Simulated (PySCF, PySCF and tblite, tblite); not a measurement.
**C₇H₅NO₂: a path driven as a shift of bonds, and NMR exchange**

Aim: the barrier and rate of a shift of bonds in C₇H₅NO₂ (`N#C[C@H]1C=CC=C1OC=O`), and what it does to NMR lines.

Programs: PySCF 2.14.0 with density-fitted response routines of our own, and tblite 0.8.0. All values are computed, except where a source is named. Atoms count from 0 throughout.

## Step 1: The molecule as given

15 atoms, charge 0, multiplicity 1; geometry from: force field or distance geometry start.

Bonds of the start (Å): C1–C2 1.49, C2–C3 1.52, C2–C6 1.51, C2–H10 1.08, C3–C4 1.34, C3–H11 1.08, C4–C5 1.44, C4–H12 1.08, C5–C6 1.35, C5–H13 1.08, C6–O7 1.40, C8–H14 1.09, C8–O9 1.23, N0–C1 1.15, O7–C8 1.36.

## Step 2: GFN2-xTB relaxation, start minimum

The job: settings as JSON, then the geometry in Å.

```
{"job": {"xc": "GFN2-xTB", "basis": "xTB", "kind": "relax"}, "charge": 0, "multiplicity": 1}
N     -0.454300     2.822200    -0.953700
C     -0.416700     1.855000    -0.331100
C     -0.337800     0.612200     0.480900
C     -1.729100     0.020200     0.639300
C     -1.771100    -1.217300     0.115000
C     -0.493200    -1.532600    -0.471100
C      0.351100    -0.500500    -0.271300
O      1.670400    -0.460500    -0.748800
C      2.588200     0.284800    -0.081500
O      2.416100     0.916100     0.954800
H      0.080000     0.786300     1.466600
H     -2.553800     0.504200     1.147500
H     -2.630000    -1.874500     0.095900
H     -0.259900    -2.448600    -0.996500
H      3.535800     0.241000    -0.625300
```

On the command line:

```bash
$ OMP_NUM_THREADS=1 python ens_run.py task.json out
```

This one command runs the whole study; its stages follow in the order run.

The program printed:

```text
step      E/eV     max force
  0    -775.67134    2.532
  1    -775.73526    2.914
  2    -775.79101    1.712
  3    -775.78628    2.269
  4    -775.81863    0.316
  5    -775.82580    0.245
  6    -775.83172    0.211
  7    -775.83366    0.155
  8    -775.83607    0.134
  9    -775.83777    0.127
 10    -775.83839    0.070
 11    -775.83869    0.045
 12    -775.83894    0.048
 13    -775.83914    0.039
 14    -775.83925    0.024
 15    -775.83933    0.025
 16    -775.83942    0.034
 17    -775.83950    0.028
 18    -775.83956    0.017
 19    -775.83960    0.020
 20    -775.83967    0.024
 21    -775.83976    0.032
 22    -775.83988    0.032
 23    -775.84001    0.026
 24    -775.84012    0.024
 25    -775.84022    0.027
 26    -775.84034    0.032
 27    -775.84049    0.039
 28    -775.84068    0.038
 29    -775.84087    0.032
 30    -775.84104    0.031
 31    -775.84118    0.025
 32    -775.84127    0.025
 33    -775.84135    0.026
 34    -775.84143    0.028
 35    -775.84151    0.028
 36    -775.84158    0.025
 37    -775.84165    0.021
 38    -775.84170    0.021
 39    -775.84174    0.015
 40    -775.84177    0.010
 41    -775.84178    0.009
 42    -775.84180    0.010
 43    -775.84181    0.011
 44    -775.84184    0.012
 45    -775.84186    0.012
 46    -775.84189    0.015
 47    -775.84192    0.016
 48    -775.84195    0.014
 49    -775.84197    0.012
 50    -775.84199    0.014
 51    -775.84202    0.014
 52    -775.84204    0.014
 53    -775.84205    0.011
 54    -775.84207    0.009
 55    -775.84208    0.010
 56    -775.84209    0.009
 57    -775.84210    0.012
 58    -775.84211    0.013
 59    -775.84212    0.012
 60    -775.84213    0.013
 61    -775.84214    0.009
 62    -775.84215    0.007
 63    -775.84216    0.007
 64    -775.84216    0.007
 65    -775.84217    0.018
 66    -775.84217    0.017
 67    -775.84217    0.005
 68    -775.84218    0.005
 69    -775.84218    0.006
 70    -775.84218    0.004
 71    -775.84218    0.002
```

Gain 0.171 eV; displacement 0.07 Å root mean square.

## Step 3: Relaxed scan, to the middle

The job: settings as JSON, then the geometry in Å.

```
{"job": {"xc": "GFN2-xTB", "basis": "xTB", "coordinate": [["d", [10, 2], 1], ["d", [10, 6], -1]], "kind": "drive"}, "charge": 0, "multiplicity": 1}
N     -0.394896     2.745892    -0.905158
C     -0.375476     1.798877    -0.267908
C     -0.359329     0.577829     0.503651
C     -1.739306     0.004075     0.653538
C     -1.783833    -1.205139     0.078569
C     -0.493865    -1.536864    -0.481466
C      0.356448    -0.521513    -0.245590
O      1.658928    -0.472849    -0.669956
C      2.551155     0.329816    -0.096138
O      2.380166     1.055911     0.836861
H      0.116580     0.797867     1.466289
H     -2.531772     0.536827     1.143343
H     -2.635424    -1.858069     0.028867
H     -0.261455    -2.449194    -0.996807
H      3.507666     0.204524    -0.627417
```

The program printed:

```text
point  coordinate     E/eV
  0     -0.956     -775.80237
  1     -0.826     -775.68882
  2     -0.690     -775.51124
  3     -0.544     -775.28248
  4     -0.385     -775.02618
  5     -0.210     -774.79112
  6     -0.012     -774.65287
```

The highest point is number 6, 26.5 kcal/mol above the first.

## Step 4: Relaxed scan, from the middle, back

The job: settings as JSON, then the geometry in Å.

```
{"job": {"xc": "GFN2-xTB", "basis": "xTB", "coordinate": [["d", [10, 2], 1], ["d", [10, 6], -1]], "kind": "drive"}, "charge": 0, "multiplicity": 1}
N     -0.181131     3.171638    -0.405075
C     -0.363454     2.065298    -0.166051
C     -0.602633     0.703336     0.079591
C     -1.837215     0.089139     0.391423
C     -1.718519    -1.273968     0.215843
C     -0.439669    -1.600253    -0.238023
C      0.304077    -0.429855    -0.333982
O      1.566377    -0.282681    -0.885717
C      2.479846     0.292852    -0.114134
O      2.285240     0.681953     1.002497
H      0.349236     0.195608     0.842882
H     -2.707784     0.622275     0.722003
H     -2.493477    -1.990511     0.408756
H     -0.075118    -2.578789    -0.479157
H      3.433055     0.354645    -0.652936
```

The program printed:

```text
point  coordinate     E/eV
  0     -0.199     -774.77928
  1     -0.353     -774.97900
  2     -0.494     -775.20179
  3     -0.624     -775.41174
  4     -0.745     -775.58890
  5     -0.861     -775.72454
  6     -0.972     -775.81098
  7     -1.078     -775.84064
```

## Step 5: Relaxed scan, from the middle, on

job is that of step 4.

The program printed:

```text
point  coordinate     E/eV
  0      0.156     -774.68322
  1      0.329     -774.86166
  2      0.479     -775.09250
  3      0.612     -775.30991
  4      0.734     -775.48616
  5      0.849     -775.61197
  6      0.961     -775.68327
  7      1.069     -775.69392
```

## Step 6: Nudged elastic band, leg 1

The job: settings as JSON, then the geometry in Å.

```
{"job": {"xc": "GFN2-xTB", "basis": "xTB", "kind": "neb"}, "charge": 0, "multiplicity": 1}
N     -0.388639     2.739814    -0.926351
C     -0.372794     1.797242    -0.282433
C     -0.360697     0.580372     0.495820
C     -1.741701     0.008207     0.641993
C     -1.784891    -1.203022     0.071262
C     -0.492964    -1.537801    -0.482215
C      0.357211    -0.522350    -0.246445
O      1.660863    -0.475091    -0.667148
C      2.550901     0.330172    -0.093668
O      2.377202     1.057978     0.837473
H      0.111482     0.804562     1.459359
H     -2.535662     0.543230     1.126739
H     -2.636742    -1.855452     0.020172
H     -0.259620    -2.452132    -0.993447
H      3.508400     0.205251    -0.623123
```

The program printed:

```text
image   E - E0 / eV
  0       0.0000
  1       0.0464
  2       0.2627
  3       1.1971
  4       0.3224
  5       0.1649
  6       0.1411
```

The highest point is number 3, 27.6 kcal/mol above the first.

## Step 7: Saddle search, leg 1

The job: settings as JSON, then the geometry in Å.

```
{"job": {"xc": "GFN2-xTB", "basis": "xTB", "kind": "saddle"}, "charge": 0, "multiplicity": 1}
N     -0.181990     3.167940    -0.453795
C     -0.367030     2.066126    -0.195513
C     -0.611390     0.707233     0.051792
C     -1.838987     0.093901     0.365930
C     -1.719923    -1.273133     0.189587
C     -0.442427    -1.599088    -0.256897
C      0.307155    -0.424438    -0.339542
O      1.561892    -0.275136    -0.912496
C      2.484673     0.285735    -0.141355
O      2.298187     0.658863     0.982181
H      0.360279     0.176546     0.822814
H     -2.707793     0.624861     0.704095
H     -2.500621    -1.986057     0.374092
H     -0.078735    -2.575874    -0.509656
H      3.436711     0.352518    -0.681236
```

The program printed:

```text
step      E/eV     max force
  0    -774.64506   0.0616
  1    -774.64767   0.0955
  2    -774.64778   0.0167
  3    -774.64713   0.0528
  4    -774.64780   0.0042
  5    -774.64780   0.0000
lowest wavenumbers (cm-1): -1124.1 61.3 105.2 150.9 168.2 245.7
```

Point group C1; 1 imaginary mode, 1124i cm⁻¹, carried by H10, C6, C2. Steps downhill from it reached both ends.

## Step 8: DFT refinement, start: B3LYP-D3(BJ)/def2-SVP

The job: settings as JSON, then the geometry in Å.

```
{"job": {"xc": "B3LYP", "basis": "def2-SVP", "kind": "refine"}, "charge": 0, "multiplicity": 1}
N     -0.394896     2.745892    -0.905158
C     -0.375476     1.798877    -0.267908
C     -0.359329     0.577829     0.503651
C     -1.739306     0.004075     0.653538
C     -1.783833    -1.205139     0.078569
C     -0.493865    -1.536864    -0.481466
C      0.356448    -0.521513    -0.245590
O      1.658928    -0.472849    -0.669956
C      2.551155     0.329816    -0.096138
O      2.380166     1.055911     0.836861
H      0.116580     0.797867     1.466289
H     -2.531772     0.536827     1.143343
H     -2.635424    -1.858069     0.028867
H     -0.261455    -2.449194    -0.996807
H      3.507666     0.204524    -0.627417
```

The program printed:

```text
step      E/eV     max force
  0    -12913.45636   2.1681
  1    -12913.54218   0.7244
  2    -12913.55314   0.4983
  3    -12913.55451   0.2565
  4    -12913.55440   0.4670
  5    -12913.55641   0.0369
  6    -12913.55659   0.0939
  7    -12913.55668   0.0630
  8    -12913.55676   0.0285
  9    -12913.55676   0.0085
```

It took 6 min on 1 thread of Arm Neoverse N1, shared host; peak memory 0.66 GiB.

The energy fell by 0.100 eV, and the atoms moved 0.09 Å (root mean square).

DFT refinement, saddle of leg 1: B3LYP-D3(BJ)/def2-SVP:

The job: settings as JSON, then the geometry in Å.

```
{"job": {"xc": "B3LYP", "basis": "def2-SVP", "kind": "refine"}, "charge": 0, "multiplicity": 1}
N     -0.152684     3.167302    -0.393116
C     -0.350038     2.059523    -0.172874
C     -0.606655     0.698282     0.051420
C     -1.843087     0.093222     0.348440
C     -1.728666    -1.275391     0.182640
C     -0.446721    -1.610311    -0.244107
C      0.309352    -0.439912    -0.329513
O      1.565318    -0.301837    -0.899649
C      2.483344     0.305235    -0.158009
O      2.301676     0.723223     0.949976
H      0.353254     0.166735     0.829686
H     -2.717939     0.630034     0.661265
H     -2.514612    -1.984262     0.361212
H     -0.080763    -2.591417    -0.475508
H      3.428221     0.359574    -0.711862
```

The program printed:

```text
step      E/eV     max force
  0    -12912.28242   1.9003
  1    -12912.38166   0.1946
  2    -12912.38193   0.3486
  3    -12912.38321   0.0696
  4    -12912.38336   0.1376
  5    -12912.38353   0.0130
```

Wall time 3.6 min (1 thread of Arm Neoverse N1, shared host); peak memory 0.66 GiB.

The energy fell by 0.101 eV, and the atoms moved 0.07 Å (root mean square).

**DFT refinement, end: B3LYP-D3(BJ)/def2-SVP**

The job: settings as JSON, then the geometry in Å.

```
{"job": {"xc": "B3LYP", "basis": "def2-SVP", "kind": "refine"}, "charge": 0, "multiplicity": 1}
N     -0.375378     3.305083    -0.031626
C     -0.577377     2.176037     0.015627
C     -0.801089     0.797170     0.062408
C     -1.978049     0.132630     0.046399
C     -1.726624    -1.289475     0.076470
C     -0.406081    -1.516550     0.111168
C      0.323326    -0.207936     0.184564
O      1.354391    -0.047233    -0.783972
C      2.578892     0.171033    -0.332292
O      2.916135     0.223463     0.811594
H      0.786251    -0.105166     1.184341
H     -2.955072     0.579184     0.008596
H     -2.504696    -2.030245     0.061338
H      0.107027    -2.458969     0.119263
H      3.250694     0.291953    -1.195890
```

The program printed:

```text
step      E/eV     max force
  0    -12913.61414   1.9166
  1    -12913.68732   0.2314
  2    -12913.68795   0.1502
  3    -12913.68831   0.0284
  4    -12913.68800   0.2533
  5    -12913.68835   0.0142
```

Wall time 3.5 min (1 thread of Arm Neoverse N1, shared host); peak memory 0.65 GiB.

The energy fell by 0.074 eV, and the atoms moved 0.03 Å (root mean square).

## Step 9: Shieldings, start: PBE0/pcSseg-1

The job: settings as JSON, then the geometry in Å.

```
{"job": {"kind": "nmr", "xc": "PBE0", "basis": "pcSseg-1", "pop": false}, "charge": 0, "multiplicity": 1}
N     -0.329817     2.883606    -0.846551
C     -0.360946     1.880275    -0.269266
C     -0.395116     0.605998     0.451086
C     -1.783970     0.014988     0.607503
C     -1.787955    -1.237367     0.105968
C     -0.468198    -1.571032    -0.442718
C      0.348405    -0.512693    -0.264574
O      1.630357    -0.434255    -0.735582
C      2.573611     0.312575    -0.107101
O      2.423688     0.921601     0.910803
H      0.069110     0.769660     1.440753
H     -2.603255     0.551057     1.083583
H     -2.637536    -1.921226     0.105541
H     -0.190351    -2.510094    -0.919660
H      3.507558     0.254897    -0.699107
```

The program printed:

```text
coarse grid: 13936 points
cycle   1  E = -474.0348097542  dE =  1.904e+00  |g| = 9.541e-01  |ddm| = 3.815e+00
cycle   2  E = -473.4690631089  dE =  5.657e-01  |g| = 1.935e+00  |ddm| = 1.866e+00
cycle   3  E = -474.2038915151  dE = -7.348e-01  |g| = 2.846e-01  |ddm| = 1.383e+00
cycle   4  E = -474.2181103564  dE = -1.422e-02  |g| = 9.823e-02  |ddm| = 2.426e-01
cycle   5  E = -474.2197343772  dE = -1.624e-03  |g| = 2.596e-02  |ddm| = 6.742e-02
cycle   6  E = -474.2198409845  dE = -1.066e-04  |g| = 1.363e-02  |ddm| = 2.454e-02
cycle   7  E = -474.2198765929  dE = -3.561e-05  |g| = 3.879e-03  |ddm| = 1.071e-02
cycle   8  E = -474.2198794630  dE = -2.870e-06  |g| = 9.814e-04  |ddm| = 3.411e-03
final grid: 138728 points
cycle   9  E = -474.2995784157  dE = -2.237e-05  |g| = 1.270e-02  |ddm| = 3.340e-02
cycle  10  E = -474.2995367504  dE =  4.167e-05  |g| = 1.975e-02  |ddm| = 2.056e-02
cycle  11  E = -474.2996082696  dE = -7.152e-05  |g| = 1.739e-03  |ddm| = 1.275e-02
cycle  12  E = -474.2996088576  dE = -5.879e-07  |g| = 4.547e-04  |ddm| = 1.455e-03
cycle  13  E = -474.2996088909  dE = -3.337e-08  |g| = 1.672e-04  |ddm| = 3.780e-04
cycle  14  E = -474.2996088956  dE = -4.624e-09  |g| = 7.332e-05  |ddm| = 1.676e-04
cycle  15  E = -474.2996088967  dE = -1.143e-09  |g| = 2.128e-05  |ddm| = 6.764e-05
cycle  16  E = -474.2996088968  dE = -8.583e-11  |g| = 9.093e-06  |ddm| = 2.080e-05
converged SCF energy = -474.2996088968

GIAO shielding tensors (ppm)
atom      isotropic    diamagn.    paramagn.     s11        s22        s33       span
  0 N      -48.463     339.429    -387.892   -225.476   -204.241    284.329    509.805
  1 C       66.702     261.132    -194.430    -49.549    -44.186    293.840    343.389
  2 C      141.607     250.009    -108.402    131.617    143.286    149.919     18.302
  3 C       51.107     253.184    -202.076    -58.596     70.019    141.899    200.496
  4 C       42.878     253.466    -210.589    -64.136     44.686    148.083    212.218
  5 C       61.288     252.502    -191.214    -21.960     64.537    141.288    163.248
  6 C       22.907     255.779    -232.873    -74.231     53.863     89.089    163.320
  7 O       78.430     399.932    -321.502    -90.933    107.898    218.324    309.257
  8 C       23.077     244.793    -221.716    -86.974     70.207     85.997    172.971
  9 O     -117.898     402.083    -519.981   -395.723   -251.579    293.608    689.331
 10 H       26.227      29.013      -2.786     21.762     24.954     31.964     10.202
 11 H       25.036      29.784      -4.749     23.047     25.671     26.389      3.343
 12 H       24.554      29.520      -4.966     23.221     23.461     26.979      3.758
 13 H       25.033      30.868      -5.835     22.914     23.722     28.464      5.550
 14 H       23.344      25.267      -1.923     19.025     23.347     27.659      8.634
```

Run time: 52 s. Hardware: 1 thread of Arm Neoverse N1, shared host; peak memory 0.88 GiB.

Key values: HOMO -7.03 eV, LUMO -1.68 eV; dipole 4.28 D.

## Step 10: Shieldings, saddle of leg 1: PBE0/pcSseg-1

The job: settings as JSON, then the geometry in Å.

```
{"job": {"kind": "nmr", "xc": "PBE0", "basis": "pcSseg-1", "pop": false}, "charge": 0, "multiplicity": 1}
N     -0.131491     3.215417    -0.383424
C     -0.363263     2.093465    -0.196429
C     -0.639486     0.712302     0.016743
C     -1.882335     0.088585     0.324432
C     -1.733830    -1.290572     0.168959
C     -0.424250    -1.602018    -0.245984
C      0.287967    -0.400265    -0.352488
O      1.530154    -0.230240    -0.927742
C      2.520775     0.275859    -0.149222
O      2.380373     0.623416     0.986842
H      0.264759     0.193688     0.845605
H     -2.761524     0.621582     0.679740
H     -2.501833    -2.028597     0.400214
H     -0.002964    -2.587904    -0.430921
H      3.456950     0.315284    -0.736324
```

The program printed:

```text
coarse grid: 13936 points
cycle   1  E = -473.9807635623  dE =  2.088e+00  |g| = 9.777e-01  |ddm| = 3.912e+00
cycle   2  E = -473.3677128583  dE =  6.131e-01  |g| = 1.996e+00  |ddm| = 2.316e+00
cycle   3  E = -474.1603932396  dE = -7.927e-01  |g| = 3.059e-01  |ddm| = 1.729e+00
cycle   4  E = -474.1773592063  dE = -1.697e-02  |g| = 1.003e-01  |ddm| = 2.799e-01
cycle   5  E = -474.1790696205  dE = -1.710e-03  |g| = 3.052e-02  |ddm| = 9.133e-02
cycle   6  E = -474.1792319348  dE = -1.623e-04  |g| = 1.451e-02  |ddm| = 3.239e-02
cycle   7  E = -474.1792715051  dE = -3.957e-05  |g| = 4.080e-03  |ddm| = 1.292e-02
cycle   8  E = -474.1792747565  dE = -3.251e-06  |g| = 9.625e-04  |ddm| = 3.927e-03
final grid: 138728 points
cycle   9  E = -474.2584747730  dE = -3.265e-05  |g| = 1.248e-02  |ddm| = 4.046e-02
cycle  10  E = -474.2584380547  dE =  3.672e-05  |g| = 1.907e-02  |ddm| = 2.182e-02
cycle  11  E = -474.2585029924  dE = -6.494e-05  |g| = 1.833e-03  |ddm| = 1.275e-02
cycle  12  E = -474.2585035931  dE = -6.006e-07  |g| = 5.547e-04  |ddm| = 1.616e-03
cycle  13  E = -474.2585036456  dE = -5.258e-08  |g| = 1.706e-04  |ddm| = 5.061e-04
cycle  14  E = -474.2585036506  dE = -4.942e-09  |g| = 8.623e-05  |ddm| = 2.221e-04
cycle  15  E = -474.2585036521  dE = -1.488e-09  |g| = 2.943e-05  |ddm| = 9.066e-05
cycle  16  E = -474.2585036522  dE = -1.644e-10  |g| = 9.573e-06  |ddm| = 2.764e-05
converged SCF energy = -474.2585036522

GIAO shielding tensors (ppm)
atom      isotropic    diamagn.    paramagn.     s11        s22        s33       span
  0 N      -64.428     340.229    -404.657   -250.750   -181.285    238.752    489.501
  1 C       67.739     256.810    -189.071    -47.126    -41.242    291.585    338.711
  2 C      107.054     262.325    -155.271     53.659    108.446    159.057    105.398
  3 C       59.529     246.917    -187.387    -21.114     39.537    160.165    181.279
  4 C       47.483     254.534    -207.050    -43.032     21.609    163.873    206.905
  5 C       65.176     252.023    -186.847      2.637     35.028    157.864    155.227
  6 C       74.725     255.359    -180.635     15.907     82.459    125.808    109.902
  7 O      104.326     400.434    -296.107    -68.129    157.055    224.054    292.183
  8 C       20.754     245.627    -224.873    -90.955     74.946     78.272    169.226
  9 O     -106.357     402.288    -508.646   -382.759   -250.000    313.686    696.445
 10 H       22.925      27.117      -4.192     13.651     21.346     33.778     20.127
 11 H       24.421      29.785      -5.364     21.185     25.143     26.935      5.750
 12 H       24.015      29.366      -5.351     21.767     24.924     25.353      3.587
 13 H       24.678      31.000      -6.322     21.349     24.844     27.841      6.492
 14 H       23.205      25.521      -2.316     19.555     22.860     27.199      7.644
```

It took 63 s on 1 thread of Arm Neoverse N1, shared host; peak memory 0.88 GiB.

In short: HOMO -7.31 eV, LUMO -1.24 eV; dipole 4.15 D.

The fields below are evaluated on a grid from the run's orbitals.

Frontier orbitals at PBE0/pcSseg-1, with the share of their density that lies nearest to each atom:

| orbital | energy (eV) | lies on |
| --- | --- | --- |
| HOMO | -7.31 | C3, C5 about 23 % each; C2, C6 about 13 % each; N0 7 % |
| LUMO | -1.24 | C8 15 %; N0 12 %; C2, C3, C5 about 10 % each |

ELF in a plane through or near 10 of the atoms.

Values, 10 rows by 14 columns:
```
0.00 0.00 0.00 0.00 0.00 0.00 0.00 0.00 0.00 0.00 0.00 0.00 0.00 0.00
0.00 0.00 0.00 0.00 0.06 0.54 0.43 0.06 0.00 0.00 0.00 0.00 0.00 0.00
0.00 0.00 0.00 0.00 0.55 0.90 0.74 0.44 0.04 0.00 0.00 0.00 0.00 0.00
0.00 0.00 0.00 0.00 0.17 0.65 0.18 0.65 0.04 0.80 0.98 0.05 0.00 0.00
0.00 0.00 0.00 0.03 0.05 0.01 0.37 0.79 0.92 0.13 0.65 0.01 0.00 0.00
0.00 0.00 0.77 0.93 0.20 0.57 0.43 0.28 0.20 0.22 0.77 0.68 0.00 0.00
0.00 0.00 0.89 0.99 0.36 0.58 0.15 0.62 0.19 0.52 0.93 0.97 0.01 0.00
0.00 0.00 0.00 0.01 0.00 0.01 0.01 0.95 1.00 0.23 0.00 0.00 0.00 0.00
0.00 0.00 0.00 0.00 0.00 0.00 0.00 0.04 0.10 0.00 0.00 0.00 0.00 0.00
0.00 0.00 0.00 0.00 0.00 0.00 0.00 0.00 0.00 0.00 0.00 0.00 0.00 0.00
```
The map spans 12.0 Å across and 11.2 Å up, centred on the molecule. Atoms in the plane (x, y in Å): C1 (-0.4, 2.1), C2 (0.3, 0.9), C3 (1.8, 0.8), C4 (2.1, -0.6), C5 (0.9, -1.4), C6 (-0.2, -0.5), C8 (-2.5, -0.6), H12 (3.1, -1.0), H13 (0.9, -2.5), H14 (-3.4, -0.9).

On the surface of density 0.002 e/bohr³ the electrostatic potential runs from -1.66 V near N0 to 1.67 V near H14.

[end of part 1 of 2]
